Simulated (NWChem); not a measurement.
# Correlation energy of ethylene glycol (C2H6O2)

```
C
H 1 1.1072
H 1 1.1081 2 108.03
O 1 1.4095 2 111.24 3 123.41
H 4 0.9610 1 109.16 2 -47.36
C 1 1.5127 2 108.93 3 -119.74
O 6 1.3966 1 110.90 2 -62.49
H 7 0.9665 6 105.09 1 -46.83
H 6 1.1019 7 108.35 8 -167.42
H 6 1.1101 9 107.25 7 120.95
```
Charge 0, spin multiplicity 1.

All runs are NWChem calculations. Structure: optimised with PBE0/def2-SVP, a minimum by its harmonic frequencies. It is one conformer; others weren't searched.

Basis set: cc-pVDZ. Each correlation energy counts from its own Hartree-Fock reference.

The correlated methods keep 4 core orbitals frozen. Coupled-cluster values serve here as a point of comparison, not as the truth.

Problem. One of these methods gave a correlation energy of -660.8 mHa. Which?
A. RI-MP2
B. CCSD
C. SCS-MP2
D. CCSD+T(CCSD)

Solution. A, RI-MP2. The others give -650.3 (SCS-MP2), -699.2 (CCSD), -716.8 (CCSD+T(CCSD)).
